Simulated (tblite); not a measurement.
# GFN2-xTB run of C2H6Sn (SMILES C=[CH][SnH3])

Aim: the electronic atomisation energy of C2H6Sn at GFN2-xTB, from 4 runs. The job is set up through a Python script.

The results are computed with tblite 0.8.0.

17 further runs of the same task are left out: 17 set aside as unsound or not needed.

## (1) Starting point

C2H6Sn: 9 atoms, total charge 0, spin state singlet. As SMILES, `C=[CH][SnH3]`. The shape was relaxed beforehand at GFN2-xTB.

Bond lengths: C1–C2 1.319 Å, C2–Sn3 2.126 Å, C1–H4 1.077 Å, C1–H5 1.079 Å, C2–H6 1.081 Å, Sn3–H7 1.661 Å, Sn3–H8 1.659 Å, Sn3–H9 1.661 Å. Some angles: C1–C2–Sn3 124.7°, C1–C2–H6 119.3°, Sn3–C2–H6 115.9°, C2–C1–H4 122.3°, C2–C1–H5 121.7°, C2–Sn3–H7 111.6°, C2–Sn3–H8 111.1°, C2–Sn3–H9 111.7°, H4–C1–H5 115.9°, H7–Sn3–H8 108.0°.

## (2) Vibrational wavenumbers at GFN2-xTB

File start.xyz:

```xyz
9

C     -0.829745     0.906231    -1.148146
C      0.110643     0.806760    -0.229006
Sn     0.543306    -0.958143     0.874332
H     -1.464965     0.077834    -1.414705
H     -1.008651     1.828253    -1.680298
H      0.720298     1.668952     0.000229
H      2.113454    -1.451269     0.650267
H     -0.454631    -2.204326     0.422397
H      0.358890    -0.720493     2.507831
```

File job.py:

```python
import json
import numpy as np
from tblite.interface import Calculator
from tblite.interface import symbols_to_numbers
from ase.data import atomic_masses

symbols = list(map(str, np.loadtxt("start.xyz", skiprows=2, usecols=0, dtype=str, ndmin=1)))
numbers = np.array(symbols_to_numbers(symbols))
positions = np.loadtxt("start.xyz", skiprows=2, usecols=(1, 2, 3), ndmin=2) / 0.529177210903

calc = Calculator("GFN2-xTB", numbers, positions, charge=0, uhf=0)
calc.set("verbosity", 0)
calc.set("accuracy", 0.01)
res = calc.singlepoint()
h = 0.005  # bohr
n = positions.size
H, D = np.zeros((n, n)), np.zeros((n, 3))
for a in range(n):
    g, d = [], []
    for sign in (1, -1):
        x = positions.ravel().copy()
        x[a] += sign * h
        calc.update(x.reshape(-1, 3))
        y = calc.singlepoint()
        g.append(y.get('gradient').ravel())
        d.append(y.get('dipole'))
    H[a], D[a] = (g[0] - g[1]) / (2 * h), (d[0] - d[1]) / (2 * h)
mass = np.repeat(atomic_masses[numbers], 3)
H = (H + H.T) / 2 / np.sqrt(np.outer(mass, mass))
# project out translations and rotations
com = positions - atomic_masses[numbers] @ positions / atomic_masses[numbers].sum()
T = [np.tile(v, len(numbers)) for v in np.eye(3)] + [np.cross(com, v).ravel() for v in np.eye(3)]
U, sv, _ = np.linalg.svd((np.array(T) * np.sqrt(mass)).T)
Q = U[:, (sv > 1e-3 * sv.max()).sum():]
w, V = np.linalg.eigh(Q.T @ H @ Q)
freq = np.sign(w) * np.sqrt(np.abs(w)) * 5140.487
inten = (((Q @ V).T / np.sqrt(mass)) @ D) ** 2
inten = inten.sum(axis=1) * 974.88
print(f"E = {res.get('energy'):.8f} Eh, max gradient {np.abs(res.get('gradient')).max():.2e} Eh/bohr")
print("mode   frequency/cm^-1   IR/(km/mol)")
for i, (v, s) in enumerate(zip(freq, inten), 1):
    print(f"{i:4d} {v:14.2f} {s:14.3f}")
zpe = freq[freq > 0].sum() / 2 / 219474.63
print(f"imaginary modes: {(freq < -10).sum()}, zero-point energy {zpe:.6f} Eh = {zpe * 27.211386:.4f} eV")
out = {k: np.asarray(res.get(k)).tolist() for k in ("energy", "gradient", "charges", "dipole", "orbital-energies", "orbital-occupations")}
out.update(symbols=symbols, positions=(positions * 0.529177210903).tolist(), frequencies=freq.tolist(), intensities=inten.tolist(), zpe=zpe)
json.dump(out, open("results.json", "w"))
```

Launch:

```
$ python job.py
```

The log of the run:

```text
E = -9.35735555 Eh, max gradient 2.94e-05 Eh/bohr
mode   frequency/cm^-1   IR/(km/mol)
   1          76.26          0.004
   2         231.77          3.355
   3         341.19         19.996
   4         412.42         62.686
   5         524.64         50.349
   6         531.84        122.244
   7         674.54        498.174
   8         719.73        109.383
   9         735.41        142.664
  10         908.10         18.911
  11         995.53          8.540
  12        1019.87         18.583
  13        1241.22         23.422
  14        1406.32          3.491
  15        1616.07        288.635
  16        1666.62         30.849
  17        1816.93        661.867
  18        1827.59        651.377
  19        3045.48         39.138
  20        3067.45         53.477
  21        3100.64         40.280
imaginary modes: 0, zero-point energy 0.059140 Eh = 1.6093 eV
```

Wall time 0.35 s (1 thread of Intel Xeon at 2.70GHz, shared host).

## (3) The C atom: a single-point energy at GFN2-xTB

File input.xyz:

```xyz
1

C      0.000000     0.000000     0.000000
```

File job.py:

```python
import json
import numpy as np
from tblite.interface import Calculator
from tblite.interface import symbols_to_numbers

symbols = list(map(str, np.loadtxt("input.xyz", skiprows=2, usecols=0, dtype=str, ndmin=1)))
numbers = np.array(symbols_to_numbers(symbols))
positions = np.loadtxt("input.xyz", skiprows=2, usecols=(1, 2, 3), ndmin=2) / 0.5291772

calc = Calculator("GFN2-xTB", numbers, positions, charge=0, uhf=2)
calc.set("verbosity", 0)
calc.set("accuracy", 0.1)
calc.add("spin-polarization", 1.0)
wfn = calc.singlepoint()

print(f"total energy: {wfn.get('energy') * 2625.4996:.8f} kJ/mol")
eps = np.atleast_2d(wfn.get("orbital-energies")) * 27.211386
occ = np.atleast_2d(wfn.get("orbital-occupations"))
filled = occ.sum(axis=0) if eps.shape[0] == 1 else occ[0]
homo = np.nonzero(filled > 0.5)[0].max()
print(f"HOMO {eps[0, homo]:.4f} eV")
if homo + 1 < eps.shape[1]:
    print(f"LUMO {eps[0, homo + 1]:.4f} eV, gap {eps[0, homo + 1] - eps[0, homo]:.4f} eV")
mu = wfn.get("dipole") * 2.541746
print(f"Dipole moment: {np.linalg.norm(mu):.4f} D, components " + " ".join(f"{c:.4f}" for c in mu))
q = wfn.get("charges")
print("Charges:", " ".join(f"{s}{i + 1}={c:+.4f}" for i, (s, c) in enumerate(zip(symbols, q))))
out = {k: np.asarray(wfn.get(k)).tolist() for k in ("energy", "gradient", "charges", "dipole", "orbital-energies", "orbital-occupations")}
out.update(symbols=symbols, positions=(positions * 0.529177210903).tolist())
json.dump(out, open("results.json", "w"))
```

Run the same way, it converges to -1.83865 Eh (log not shown).

## (4) The H atom: a single-point energy at GFN2-xTB

File molecule.xyz:

```xyz
1
start geometry
H      0.000000     0.000000     0.000000
```

File run.py:

```python
import json
import numpy as np
from tblite.interface import Calculator
from tblite.interface import symbols_to_numbers

symbols = list(map(str, np.loadtxt("molecule.xyz", skiprows=2, usecols=0, dtype=str, ndmin=1)))
numbers = np.array(symbols_to_numbers(symbols))
positions = np.loadtxt("molecule.xyz", skiprows=2, usecols=(1, 2, 3), ndmin=2) / 0.529177210903

tb = Calculator("GFN2-xTB", numbers, positions, charge=0, uhf=1)
tb.set("verbosity", 0)
tb.set("accuracy", 0.1)
tb.add("spin-polarization", 1.0)
res = tb.singlepoint()

print(f"E(total): {res.get('energy') * 627.5095:.8f} kcal/mol")
eps = np.atleast_2d(res.get("orbital-energies")) * 27.211386
occ = np.atleast_2d(res.get("orbital-occupations"))
filled = occ.sum(axis=0) if eps.shape[0] == 1 else occ[0]
homo = np.nonzero(filled > 0.5)[0].max()
print(f"HOMO {eps[0, homo]:.4f} eV")
if homo + 1 < eps.shape[1]:
    print(f"LUMO {eps[0, homo + 1]:.4f} eV, gap {eps[0, homo + 1] - eps[0, homo]:.4f} eV")
mu = res.get("dipole") * 2.541746
print(f"|mu|: {np.linalg.norm(mu):.4f} D, components " + " ".join(f"{c:.4f}" for c in mu))
q = res.get("charges")
print("Charges:", " ".join(f"{s}{i + 1}={c:+.4f}" for i, (s, c) in enumerate(zip(symbols, q))))
out = {k: np.asarray(res.get(k)).tolist() for k in ("energy", "gradient", "charges", "dipole", "orbital-energies", "orbital-occupations")}
out.update(symbols=symbols, positions=(positions * 0.529177210903).tolist())
json.dump(out, open("results.json", "w"))
```

Run the same way, it converges to -0.42930 Eh (log not shown).

## (5) The Sn atom: the energy at GFN2-xTB

File calc.py:

```python
import json
import numpy as np
from tblite.interface import Calculator
from tblite.interface import symbols_to_numbers

geometry = """
Sn     0.000000     0.000000     0.000000
"""
lines = [l.split() for l in geometry.strip().splitlines()]
symbols = [l[0] for l in lines]
numbers = np.array(symbols_to_numbers(symbols))
positions = np.array([l[1:4] for l in lines], float) / 0.52917721

xtb = Calculator("GFN2-xTB", numbers, positions, charge=0, uhf=2)
xtb.set("accuracy", 0.1)
xtb.add("spin-polarization", 1.0)
res = xtb.singlepoint()

print(f"Energy: {res.get('energy') * 627.5095:.8f} kcal/mol")
eps = np.atleast_2d(res.get("orbital-energies")) * 27.211386
occ = np.atleast_2d(res.get("orbital-occupations"))
filled = occ.sum(axis=0) if eps.shape[0] == 1 else occ[0]
homo = np.nonzero(filled > 0.5)[0].max()
print(f"HOMO {eps[0, homo]:.4f} eV")
if homo + 1 < eps.shape[1]:
    print(f"LUMO {eps[0, homo + 1]:.4f} eV, gap {eps[0, homo + 1] - eps[0, homo]:.4f} eV")
mu = res.get("dipole") * 2.541746
print(f"Dipole moment: {np.linalg.norm(mu):.4f} D, components " + " ".join(f"{c:.4f}" for c in mu))
q = res.get("charges")
print("Charges:", " ".join(f"{s}{i + 1}={c:+.4f}" for i, (s, c) in enumerate(zip(symbols, q))))
out = {k: np.asarray(res.get(k)).tolist() for k in ("energy", "gradient", "charges", "dipole", "orbital-energies", "orbital-occupations")}
out.update(symbols=symbols, positions=(positions * 0.529177210903).tolist())
json.dump(out, open("results.json", "w"))
```

Run the same way, it converges to -2.03443 Eh (log not shown).

## (6) Results

Level: GFN2-xTB.

| quantity | value |
| --- | --- |
| molecule: total energy | -9.35736 Eh |
| molecule: dipole moment | 1.30 D |
| molecule: HOMO energy | -11.26 eV |
| molecule: LUMO energy | -6.26 eV |
| molecule: HOMO–LUMO gap | 4.99 eV |
| molecule: largest force on an atom | 0.002 eV/Å |
| molecule: lowest harmonic wavenumber | 76 cm⁻¹ |
| molecule: highest harmonic wavenumber | 3101 cm⁻¹ |
| molecule: zero-point energy | 155.3 kJ/mol |
| C atom: total energy | -1.83865 Eh |
| C atom: dipole moment | 0.00 D |
| C atom: HOMO energy (as the program lists it) | -14.11 eV |
| C atom: largest force on an atom | 0.000 eV/Å |
| H atom: total energy | -0.42930 Eh |
| H atom: dipole moment | 0.00 D |
| H atom: HOMO energy (as the program lists it) | -12.66 eV |
| H atom: largest force on an atom | 0.000 eV/Å |
| Sn atom: total energy | -2.03443 Eh |
| Sn atom: dipole moment | 0.00 D |
| Sn atom: HOMO energy (as the program lists it) | -8.00 eV |
| Sn atom: LUMO energy (as the program lists it) | -2.57 eV |
| Sn atom: largest force on an atom | 0.000 eV/Å |
| electronic atomisation energy | 29.112 eV |

What this shows: Taking the molecule apart into free atoms costs 29.11 eV (671 kcal/mol), before zero-point energy and without spin-orbit coupling. Tight-binding and semi-empirical models aren't fitted to free atoms, so this value can be far from the true one. All 21 modes (molecule) are real, so the shape is a minimum at this level. Mulliken charges (molecule) run from -0.07 on C1 to +0.04 on H4.
